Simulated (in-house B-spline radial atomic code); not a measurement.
# Og⁵²⁺: excited configurations in jj coupling

Aim: the energies of several excited configurations of Og⁵²⁺ above a reference configuration, each from its own self-consistent run.

The numbers are computed with in-house B-spline radial atomic code version 1 (Dirac-Hartree-Fock, average of configuration, Fermi nucleus, basis-set limit), except any that are marked as measured or tabulated.

### 1 What is computed

* element: oganesson (Z = 118)
* charge: +52
* electrons: 66
* configuration: 1s2 2s2 2p6 3s2 3p6 3d10 4s2 4p6 4d10 4f14 5s2 5p-2 5p+2
* Hamiltonian: Dirac-Coulomb
* nucleus: Fermi, rms radius 6.135 fm

In configurations, a minus sign after the shell means j = l − 1/2 and a plus sign j = l + 1/2; the count of electrons follows.

The configuration is taken from the isoelectronic series, and need not be the lowest at this charge.

Settings of the run:

```ini
Z = 118
electrons = 66.0
configuration = 1s2 2s2 2p6 3s2 3p6 3d10 4s2 4p6 4d10 4f14 5s2 5p-2 5p+2
hamiltonian = dirac
method = hf
spin_polarised = False
nucleus = fermi
rms_radius = 6.1351936736526005
mass_number = 295
atomic_mass = 295.216178
speed_of_light = 137.035999084
```

The reference is known from an earlier run: -53218.471333 hartree in all. Up to eight levels, counted from the top:

```csv
orbital,occupation,energy (eV),<r> (bohr)
4p3/2,4,-4470.72,0.2442
4d3/2,4,-4048.55,0.2342
4d5/2,6,-3878.61,0.2450
4f5/2,6,-3338.49,0.2225
4f7/2,8,-3286.92,0.2275
5s1/2,2,-2899.45,0.3838
5p1/2,2,-2767.45,0.3842
5p3/2,2,-2376.48,0.4468
```

### 2 Configuration 1s2 2s2 2p6 3s2 3p6 3d10 4s2 4p6 4d10 4f-6 4f+7 5s2 5p-1 5p+3 8p-1

Changes to the settings of step 1:

```diff
@@ -2,3 +2,3 @@
 electrons = 66.0
-configuration = 1s2 2s2 2p6 3s2 3p6 3d10 4s2 4p6 4d10 4f14 5s2 5p-2 5p+2
+configuration = 1s2 2s2 2p6 3s2 3p6 3d10 4s2 4p6 4d10 4f-6 4f+7 5s2 5p-1 5p+3 8p-1
 hamiltonian = dirac
```

Results of the run (chosen fields of its result record, rounded):

```text
{
  "status": "converged",
  "iterations": 12,
  "energy [hartree]": {"total": -53113.9874924, "kinetic": 81866.0936197, "nuclear": -147016.552412, "coulomb": 12687.8326079, "exact_exchange": -651.361307578},
  "breit [hartree]": {"gaunt": 108.3489, "retardation": -10.61968, "frequency_dependence": -3.198115},
  "qed [hartree]": {"uehling": -46.82726, "wichmann_kroll": 3.02415},
  "recoil [hartree]": 0.04376316,
  "orbitals [hartree, bohr; first row names the columns]": [
    ["name", "occ", "eps", "<r>"],
    ["1s1/2", 2.0, -8267.8512, 0.0088236],
    ["2s1/2", 2.0, -1800.8508, 0.036111],
    ["2p1/2", 2.0, -1763.8869, 0.027427],
    ["2p3/2", 4.0, -1220.4483, 0.041946],
    ["3s1/2", 2.0, -551.48759, 0.096538],
    ["3p1/2", 2.0, -532.22808, 0.088591],
    ["3p3/2", 4.0, -397.97692, 0.11414],
    ["3d3/2", 4.0, -366.8688, 0.097096],
    ["3d5/2", 6.0, -345.60011, 0.10377],
    ["4s1/2", 2.0, -217.29987, 0.20547],
    ["4p1/2", 2.0, -207.47359, 0.20035],
    ["4p3/2", 4.0, -166.95158, 0.24318],
    ["4d3/2", 4.0, -151.50329, 0.23302],
    ["4d5/2", 6.0, -145.10584, 0.24387],
    ["4f5/2", 6.0, -125.55988, 0.22095],
    ["4f7/2", 7.0, -123.60337, 0.22593],
    ["5s1/2", 2.0, -108.33672, 0.38164],
    ["5p1/2", 1.0, -103.32602, 0.38176],
    ["5p3/2", 3.0, -88.859421, 0.44327],
    ["8p1/2", 1.0, -30.968321, 1.2838]
  ],
  "sum_r [bohr^k]": {"-1": 1247.475, "1": 12.99584, "2": 5.080902},
  "energy_minus_base [hartree]": 104.48384
}
```

Run time: 0.97 s. Hardware: 1 thread, shared host.

energy_minus_base is the energy less that of the reference run.

### 3 1s2 2s2 2p6 3s2 3p6 3d10 4s2 4p6 4d10 4f-5 4f+8 5s2 5p-1 5p+3 8f-1

Changes to the settings of step 2:

```diff
@@ -2,3 +2,3 @@
 electrons = 66.0
-configuration = 1s2 2s2 2p6 3s2 3p6 3d10 4s2 4p6 4d10 4f-6 4f+7 5s2 5p-1 5p+3 8p-1
+configuration = 1s2 2s2 2p6 3s2 3p6 3d10 4s2 4p6 4d10 4f-5 4f+8 5s2 5p-1 5p+3 8f-1
 hamiltonian = dirac
```

From the record:

```text
{
  "status": "converged",
  "iterations": 9,
  "energy [hartree]": {"total": -53106.282628, "kinetic": 81845.3200082, "nuclear": -146978.004722, "coulomb": 12677.6243194, "exact_exchange": -651.222233888},
  "breit [hartree]": {"gaunt": 108.277, "retardation": -10.61675, "frequency_dependence": -3.200934},
  "qed [hartree]": {"uehling": -46.8222, "wichmann_kroll": 3.023755},
  "recoil [hartree]": 0.0437885,
  "orbitals [hartree, bohr; first row names the columns]": [
    ["name", "occ", "eps", "<r>"],
    ["1s1/2", 2.0, -8268.1364, 0.0088236],
    ["2s1/2", 2.0, -1801.079, 0.03611],
    ["2p1/2", 2.0, -1764.115, 0.027426],
    ["2p3/2", 4.0, -1220.6718, 0.041946],
    ["3s1/2", 2.0, -551.66852, 0.096534],
    ["3p1/2", 2.0, -532.35115, 0.088578],
    ["3p3/2", 4.0, -398.19283, 0.11415],
    ["3d3/2", 4.0, -366.91458, 0.097049],
    ["3d5/2", 6.0, -345.8751, 0.10379],
    ["4s1/2", 2.0, -217.43128, 0.20545],
    ["4p1/2", 2.0, -207.48431, 0.20035],
    ["4p3/2", 4.0, -167.11815, 0.24313],
    ["4d3/2", 4.0, -151.44238, 0.23308],
    ["4d5/2", 6.0, -145.34581, 0.24375],
    ["4f5/2", 5.0, -125.61963, 0.22093],
    ["4f7/2", 8.0, -123.78117, 0.22584],
    ["5s1/2", 2.0, -108.44206, 0.38161],
    ["5p1/2", 1.0, -103.73791, 0.38122],
    ["5p3/2", 3.0, -88.967107, 0.44319],
    ["8f5/2", 1.0, -24.793755, 1.4929]
  ],
  "sum_r [bohr^k]": {"-1": 1247.149, "1": 13.2076, "2": 5.752711},
  "energy_minus_base [hartree]": 112.188705
}
```

It took 0.83 s on 1 thread, shared host.

### 4 Run with 1s2 2s2 2p6 3s2 3p6 3d10 4s2 4p6 4d10 4f-5 4f+8 5s2 5p+4 7s1

Changes to the settings of step 3:

```diff
@@ -2,3 +2,3 @@
 electrons = 66.0
-configuration = 1s2 2s2 2p6 3s2 3p6 3d10 4s2 4p6 4d10 4f-5 4f+8 5s2 5p-1 5p+3 8f-1
+configuration = 1s2 2s2 2p6 3s2 3p6 3d10 4s2 4p6 4d10 4f-5 4f+8 5s2 5p+4 7s1
 hamiltonian = dirac
```

From the record:

```text
{
  "status": "converged",
  "iterations": 9,
  "energy [hartree]": {"total": -53110.5033592, "kinetic": 81809.1174382, "nuclear": -146955.555407, "coulomb": 12688.8848532, "exact_exchange": -652.950243951},
  "breit [hartree]": {"gaunt": 108.1864, "retardation": -10.62229, "frequency_dependence": -3.230316},
  "qed [hartree]": {"uehling": -46.80913, "wichmann_kroll": 3.022367},
  "recoil [hartree]": 0.04403349,
  "orbitals [hartree, bohr; first row names the columns]": [
    ["name", "occ", "eps", "<r>"],
    ["1s1/2", 2.0, -8268.2081, 0.0088235],
    ["2s1/2", 2.0, -1800.9995, 0.036109],
    ["2p1/2", 2.0, -1763.9594, 0.027427],
    ["2p3/2", 4.0, -1220.5848, 0.041944],
    ["3s1/2", 2.0, -551.57272, 0.096524],
    ["3p1/2", 2.0, -532.17619, 0.088587],
    ["3p3/2", 4.0, -398.09391, 0.11413],
    ["3d3/2", 4.0, -366.77529, 0.097045],
    ["3d5/2", 6.0, -345.76195, 0.10378],
    ["4s1/2", 2.0, -217.31183, 0.20537],
    ["4p1/2", 2.0, -207.2536, 0.20036],
    ["4p3/2", 4.0, -166.99107, 0.24273],
    ["4d3/2", 4.0, -151.248, 0.23289],
    ["4d5/2", 6.0, -145.19496, 0.24366],
    ["4f5/2", 5.0, -125.44577, 0.22081],
    ["4f7/2", 8.0, -123.63201, 0.22576],
    ["5s1/2", 2.0, -108.1739, 0.38171],
    ["5p3/2", 4.0, -88.694527, 0.44337],
    ["7s1/2", 1.0, -43.681559, 0.91579]
  ],
  "sum_r [bohr^k]": {"-1": 1246.958, "1": 12.68881, "2": 4.23078},
  "energy_minus_base [hartree]": 107.967973
}
```

Run time: 0.72 s. Hardware: 1 thread, shared host.

### 5 1s2 2s2 2p6 3s2 3p6 3d10 4s2 4p6 4d10 4f-5 4f+8 5s2 5p-1 5p+4

Changes to the settings of step 4:

```diff
@@ -2,3 +2,3 @@
 electrons = 66.0
-configuration = 1s2 2s2 2p6 3s2 3p6 3d10 4s2 4p6 4d10 4f-5 4f+8 5s2 5p+4 7s1
+configuration = 1s2 2s2 2p6 3s2 3p6 3d10 4s2 4p6 4d10 4f-5 4f+8 5s2 5p-1 5p+4
 hamiltonian = dirac
```

From the record:

```text
{
  "status": "converged",
  "iterations": 9,
  "energy [hartree]": {"total": -53169.3397427, "kinetic": 81912.7913908, "nuclear": -147207.322559, "coulomb": 12780.0802154, "exact_exchange": -654.888789752},
  "breit [hartree]": {"gaunt": 108.4031, "retardation": -10.6405, "frequency_dependence": -3.219338},
  "qed [hartree]": {"uehling": -46.81848, "wichmann_kroll": 3.023589},
  "recoil [hartree]": 0.04383626,
  "orbitals [hartree, bohr; first row names the columns]": [
    ["name", "occ", "eps", "<r>"],
    ["1s1/2", 2.0, -8266.2013, 0.0088237],
    ["2s1/2", 2.0, -1799.2835, 0.036112],
    ["2p1/2", 2.0, -1762.2651, 0.027428],
    ["2p3/2", 4.0, -1218.9126, 0.041948],
    ["3s1/2", 2.0, -550.04754, 0.096542],
    ["3p1/2", 2.0, -530.69708, 0.08859],
    ["3p3/2", 4.0, -396.60818, 0.11416],
    ["3d3/2", 4.0, -365.27466, 0.09707],
    ["3d5/2", 6.0, -344.26065, 0.10381],
    ["4s1/2", 2.0, -215.97476, 0.20551],
    ["4p1/2", 2.0, -205.99459, 0.20044],
    ["4p3/2", 4.0, -165.7189, 0.24304],
    ["4d3/2", 4.0, -149.98855, 0.2333],
    ["4d5/2", 6.0, -143.91935, 0.24402],
    ["4f5/2", 5.0, -124.14932, 0.22123],
    ["4f7/2", 8.0, -122.32656, 0.22616],
    ["5s1/2", 2.0, -107.36491, 0.38278],
    ["5p1/2", 1.0, -102.5533, 0.38232],
    ["5p3/2", 4.0, -87.871731, 0.44499]
  ],
  "sum_r [bohr^k]": {"-1": 1249.092, "1": 12.17523, "2": 3.476491},
  "energy_minus_base [hartree]": 49.1315899
}
```

It took 0.71 s on 1 thread, shared host.

Radial density 4πr²n(r) and radial functions P(r) = rR(r):

```csv
r (bohr),4πr²n,4f7/2,5p3/2
0.000973,103.2,0.0000,0.0099
0.00143,140.7,0.0000,0.0193
0.00212,181.8,0.0000,0.0376
0.00312,215.9,0.0000,0.0709
0.00460,231.1,0.0001,0.1302
0.00678,218.6,0.0003,0.2283
0.0100,192.0,0.0015,0.3727
0.0147,190.6,0.0058,0.5407
0.0217,227.8,0.0219,0.6436
0.0321,235.4,0.0769,0.4889
0.0473,199.0,0.2379,-0.0759
0.0697,232.1,0.6259,-0.7616
0.103,217.8,1.3262,-0.6089
0.152,164.0,2.0736,0.6908
0.223,172.5,2.1726,1.0223
0.329,74.10,1.3301,-0.9059
0.486,24.07,0.3780,-1.8157
0.716,1.917,0.0355,-0.6324
1.06,0.006912,0.0006,-0.0404
1.56,3.281e-07,0.0000,-0.0003
```

Clear maxima of the radial density (full grid of the record): 0.0046, 0.026, 0.085, 0.18 bohr.

### 6 All configurations in order

| net move | configuration | energy above the reference (eV) | largest <r> (bohr) |
| --- | --- | --- | --- |
| 4f5/2, 5p1/2 → 2×5p3/2 | 1s2 2s2 2p6 3s2 3p6 3d10 4s2 4p6 4d10 4f-5 4f+8 5s2 5p-1 5p+4 | 1336.94 | 0.445 |
| 4f7/2, 5p1/2 → 5p3/2, 8p1/2 | 1s2 2s2 2p6 3s2 3p6 3d10 4s2 4p6 4d10 4f-6 4f+7 5s2 5p-1 5p+3 8p-1 | 2843.15 | 1.28 |
| 4f5/2, 2×5p1/2 → 2×5p3/2, 7s | 1s2 2s2 2p6 3s2 3p6 3d10 4s2 4p6 4d10 4f-5 4f+8 5s2 5p+4 7s1 | 2937.96 | 0.916 |
| 4f5/2, 5p1/2 → 5p3/2, 8f5/2 | 1s2 2s2 2p6 3s2 3p6 3d10 4s2 4p6 4d10 4f-5 4f+8 5s2 5p-1 5p+3 8f-1 | 3052.81 | 1.49 |

What this shows: The energies run from 1336.94 eV (4f5/2, 5p1/2 → 2×5p3/2) to 3052.81 eV (4f5/2, 5p1/2 → 5p3/2, 8f5/2). 3 of them lie more than 2 % above the ionisation threshold that Koopmans' theorem gives (2376.48 eV), where such states can decay by emitting an electron. Two partly filled shells share a symmetry and can mix in the average, which may lower the energy, for: 4f7/2, 5p1/2 → 5p3/2, 8p1/2; 4f5/2, 5p1/2 → 5p3/2, 8f5/2. These are averages over configurations, without correlation, not spectroscopic levels.
